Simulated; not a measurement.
# ClHOZn: molecular dynamics

Aim: follow the molecule's vibrations and see whether its bonds hold. The start is relaxed first. Runs: 150 steps of 0.25 fs at constant energy, with velocities drawn for 400 K; 150 steps of 0.5 fs at constant energy, with velocities drawn for 700 K.

Program: an electronic-structure code. Level of theory: RKS BLYP-D4/def2-SVP. These are calculated values, not measurements.

## Step 1: Starting point

Bond lengths: Zn1–O2 1.790 Å, O2–H3 1.010 Å, Zn1–Cl4 2.240 Å. Angles: Zn1–O2–H3 109.5°, O2–Zn1–Cl4 180.0°.

Structure file:

```xyz
4

Zn    0.0000    0.0000    0.0000
O     0.0000    0.0000    1.7900
H    -0.9095   -0.2814    2.1271
Cl    0.0000    0.0000   -2.2400
```

## Step 2: Relaxing the start

Input file input.yaml:

```yaml
crystal:
  periodic: [false, false, false]
  atoms:
    - { symbol: Zn, position_ang: [0.0, 0.0, 0.0] }
    - { symbol: O, position_ang: [0.0, 0.0, 1.79] }
    - { symbol: H, position_ang: [-0.9095, -0.2814, 2.1271] }
    - { symbol: Cl, position_ang: [0.0, 0.0, -2.24] }
basis:
  gaussian: { orbitals: def2-SVP }
hamiltonian:
  xc: blyp
  dispersion: d4
relax:
  f_tol: 0.02
  max_steps: 40
output:
  orbitals: {}
```

The run is started by

```sh
dft run input.yaml --threads 1 --pin off --max-ram 2048MiB --backend cpu --events-out ev --progress --plain --runs-dir out
```

The program printed, cut to the lines that bear on the results:

```text
Warning: RAYON_NUM_THREADS=1 ignored (pool sized by the plan → 1); use --threads N
[...]
Functional definition: BLYP
[...]
754 factors; their error is unknown
[...]
mean field -62996.33837255 eV, -2315.0727347395 hartree, gradient 2.8e-5 eV, S^2 0.000000; 0 other end points of the search recorded, 0 dependent functions left out
[...]
reference -62996.33866457 eV, -2315.0727454710 hartree; 28, 28 occupied and 40, 40 virtual orbitals, 754 factors
relax step   1: F+E_penalty+E_count = -62996.45926478 eV  Δ(F+E_penalty+E_count) = +0.000e0 eV  max|allowed force component| = 1.407e0 eV/Å  Δτ_max = 0.0000 Å  (30 SCF iters, accepted)
[...]
relax step   5: F+E_penalty+E_count = -62996.57256506 eV  Δ(F+E_penalty+E_count) = +4.756e-4 eV  max|allowed force component| = 2.074e-1 eV/Å  Δτ_max = 0.0164 Å  (27 SCF iters, rejected (line search))
[...]
relax step   6: F+E_penalty+E_count = -62996.57341641 eV  Δ(F+E_penalty+E_count) = -3.757e-4 eV  max|allowed force component| = 1.210e-2 eV/Å  Δτ_max = 0.0080 Å  (28 SCF iters, accepted)
754 factors; their error is unknown
[...]
mean field -62996.45008908 eV, -2315.0768402461 hartree, gradient 7.6e-5 eV, S^2 0.000000; 1 other end points of the search recorded, 0 dependent functions left out
[...]
reference -62996.45037799 eV, -2315.0768508633 hartree; 28, 28 occupied and 40, 40 virtual orbitals, 754 factors
Total energy: -62996.57370532 eV, -2315.0813830593 hartree
Atom 0 at    -0.064024    -0.019809    -0.040406 Å, force    -0.006781    -0.002098    -0.001194 eV/Å
Atom 1 at    -0.007427    -0.002298     1.748285 Å, force    -0.007517    -0.002326    -0.008604 eV/Å
Atom 2 at    -0.869189    -0.268928     2.127367 Å, force     0.007766     0.002403     0.012097 eV/Å
Atom 3 at     0.031140     0.009635    -2.158146 Å, force     0.006533     0.002021    -0.002299 eV/Å
Dipole moment:    -0.289855    -0.089681     0.223372 e Å
```

Run time: 12 s. Hardware: 1 thread of Arm Neoverse V2, shared host; peak memory 0.13 GiB.

Relaxation path:

```
step  energy from step 1 (eV)  largest force component (eV/Å)
   1                   0.0000                          1.4073
   2                  -0.1009                          0.4903
   3                  -0.1130                          0.1248
   4                  -0.1138                          0.0531
  5x                  -0.1133                          0.2074
   6                  -0.1142                          0.0121
```

Step 1 is the start. 1 step was tried and not accepted (5; marked x where the table lists them).

After: Bond lengths: Zn1–O2 1.790 Å, O2–H3 0.978 Å, Zn1–Cl4 2.120 Å. Angles: Zn1–O2–H3 110.9°, O2–Zn1–Cl4 175.4°.

## Step 3: Run 1

150 steps of 0.25 fs at constant energy, with velocities drawn for 400 K, from the relaxed start.

Input file input.yaml:

```yaml
crystal:
  periodic: [false, false, false]
  atoms:
    - { symbol: Zn, position_ang: [-0.064024, -0.019809, -0.040406] }
    - { symbol: O, position_ang: [-0.007427, -0.002298, 1.748285] }
    - { symbol: H, position_ang: [-0.869189, -0.268928, 2.127367] }
    - { symbol: Cl, position_ang: [0.03114, 0.009635, -2.158146] }
basis:
  gaussian: { orbitals: def2-SVP }
hamiltonian:
  xc: blyp
  dispersion: d4
md:
  timestep: 0.25
  n_steps: 150
  ensemble: nve
  temperature: 400.0
  initial_velocities: maxwell_boltzmann
  seed: 446853
```

The run is started by

```sh
dft run input.yaml --threads 1 --pin off --max-ram 2048MiB --backend cpu --events-out ev --progress --plain --runs-dir out
```

The program printed, cut to the lines that bear on the results:

```text
Warning: RAYON_NUM_THREADS=1 ignored (pool sized by the plan → 1); use --threads N
[...]
[... 1 set-up line as earlier in the session ...]
[...]
754 factors; their error is unknown
[...]
mean field -62996.45008910 eV, -2315.0768402469 hartree, gradient 1.9e-5 eV, S^2 0.000000; 0 other end points of the search recorded, 0 dependent functions left out
[...]
reference -62996.45037801 eV, -2315.0768508641 hartree; 28, 28 occupied and 40, 40 virtual orbitals, 754 factors
md step     0: t =     0.00 fs  T =   400.0 K  F+E_penalty+E_count = -62996.57341644 eV  E_kin = 0.103408 eV  conserved = -62996.47000844 eV  (30 SCF iters)
[...]
md step    19: t =     4.75 fs  T =   275.9 K  F+E_penalty+E_count = -62996.54132434 eV  E_kin = 0.071332 eV  conserved = -62996.46999220 eV  (27 SCF iters)
[...]
md step    38: t =     9.50 fs  T =    78.2 K  F+E_penalty+E_count = -62996.49019892 eV  E_kin = 0.020218 eV  conserved = -62996.46998093 eV  (24 SCF iters)
[...]
md step    57: t =    14.25 fs  T =    42.6 K  F+E_penalty+E_count = -62996.48098529 eV  E_kin = 0.011018 eV  conserved = -62996.46996769 eV  (21 SCF iters)
[...]
md step    74: t =    18.50 fs  T =   193.7 K  F+E_penalty+E_count = -62996.52006984 eV  E_kin = 0.050088 eV  conserved = -62996.46998170 eV  (28 SCF iters)
md step    75: t =    18.75 fs  T =   202.2 K  F+E_penalty+E_count = -62996.52223663 eV  E_kin = 0.052261 eV  conserved = -62996.46997596 eV  (28 SCF iters)
```

## Step 4: More of the same log: dynamics from the start

Output, continued, cut to the lines that bear on the results:

```text
md step    76: t =    19.00 fs  T =   210.6 K  F+E_penalty+E_count = -62996.52442366 eV  E_kin = 0.054453 eV  conserved = -62996.46997034 eV  (28 SCF iters)
[...]
md step    94: t =    23.50 fs  T =   352.1 K  F+E_penalty+E_count = -62996.56100787 eV  E_kin = 0.091026 eV  conserved = -62996.46998184 eV  (27 SCF iters)
[...]
md step   112: t =    28.00 fs  T =   309.3 K  F+E_penalty+E_count = -62996.54993255 eV  E_kin = 0.079947 eV  conserved = -62996.46998506 eV  (27 SCF iters)
[...]
md step   130: t =    32.50 fs  T =   106.3 K  F+E_penalty+E_count = -62996.49745495 eV  E_kin = 0.027489 eV  conserved = -62996.46996614 eV  (24 SCF iters)
[...]
md step   148: t =    37.00 fs  T =    47.6 K  F+E_penalty+E_count = -62996.48227508 eV  E_kin = 0.012307 eV  conserved = -62996.46996807 eV  (24 SCF iters)
[...]
md step   149: t =    37.25 fs  T =    48.4 K  F+E_penalty+E_count = -62996.48248600 eV  E_kin = 0.012523 eV  conserved = -62996.46996270 eV  (24 SCF iters)
[...]
md step   150: t =    37.50 fs  T =    50.2 K  F+E_penalty+E_count = -62996.48294780 eV  E_kin = 0.012990 eV  conserved = -62996.46995783 eV  (29 SCF iters)
Total energy: -62996.48323469 eV, -2315.0780583249 hartree
Atom 0 at    -0.070937    -0.002833    -0.051927 Å, force     0.323054     0.024451     1.165670 eV/Å
Atom 1 at     0.011541    -0.032933     1.812034 Å, force     0.152473     0.139902    -1.551686 eV/Å
Atom 2 at    -0.881293    -0.372445     1.989872 Å, force    -0.446595    -0.181599     0.523233 eV/Å
Atom 3 at     0.035674    -0.004904    -2.161759 Å, force    -0.028931     0.017246    -0.137217 eV/Å
Dipole moment:    -0.304860    -0.082162     0.124375 e Å
```

It took 4.1 min on 1 thread of Arm Neoverse V2, shared host; peak memory 0.11 GiB.

## Step 5: The trajectory

The trajectory, every 6 steps (energies from step 0):

```
time (fs)  T (K)  potential energy change (meV/atom)  total energy change (meV/atom)
      0.0    400                                 0.0                            0.00
      1.5    377                                 1.5                            0.01
      3.0    343                                 3.7                            0.01
      4.5    289                                 7.2                            0.00
      6.0    205                                12.6                            0.01
      7.5    145                                16.5                            0.01
      9.0     99                                19.5                            0.00
     10.5     40                                23.3                            0.01
     12.0     27                                24.1                            0.01
     13.5     40                                23.3                            0.01
     15.0     51                                22.5                            0.01
     16.5    106                                19.0                            0.01
     18.0    176                                14.5                            0.00
     19.5    229                                11.1                            0.01
     21.0    300                                 6.5                            0.00
     22.5    347                                 3.4                            0.00
     24.0    353                                 3.1                            0.01
     25.5    362                                 2.5                            0.00
     27.0    349                                 3.3                            0.00
     28.5    285                                 7.4                            0.01
     30.0    222                                11.5                            0.01
     31.5    157                                15.7                            0.01
     33.0     84                                20.5                            0.01
     34.5     49                                22.7                            0.01
     36.0     48                                22.8                            0.01
     37.5     50                                22.6                            0.01
```

time (fs), T (K) and a bar:
```
      0.0        400 ##############################
      1.8        371 ############################
      3.2        337 #########################
      5.0        262 ###################
      6.5        181 ############
      8.2        124 ########
      9.8         68 ###
     11.5         25 
     13.0         37 #
     14.8         47 ##
     16.2         94 ######
     18.0        176 ############
     19.5        229 ################
     21.2        312 #######################
     22.8        350 ##########################
     24.5        354 ##########################
     26.0        363 ###########################
     27.8        321 ########################
     29.2        251 ##################
     31.0        181 ############
     32.5        106 ######
     34.2         51 ##
     35.8         48 ##
     37.5         50 ##
```

[end of part 1 of 2]
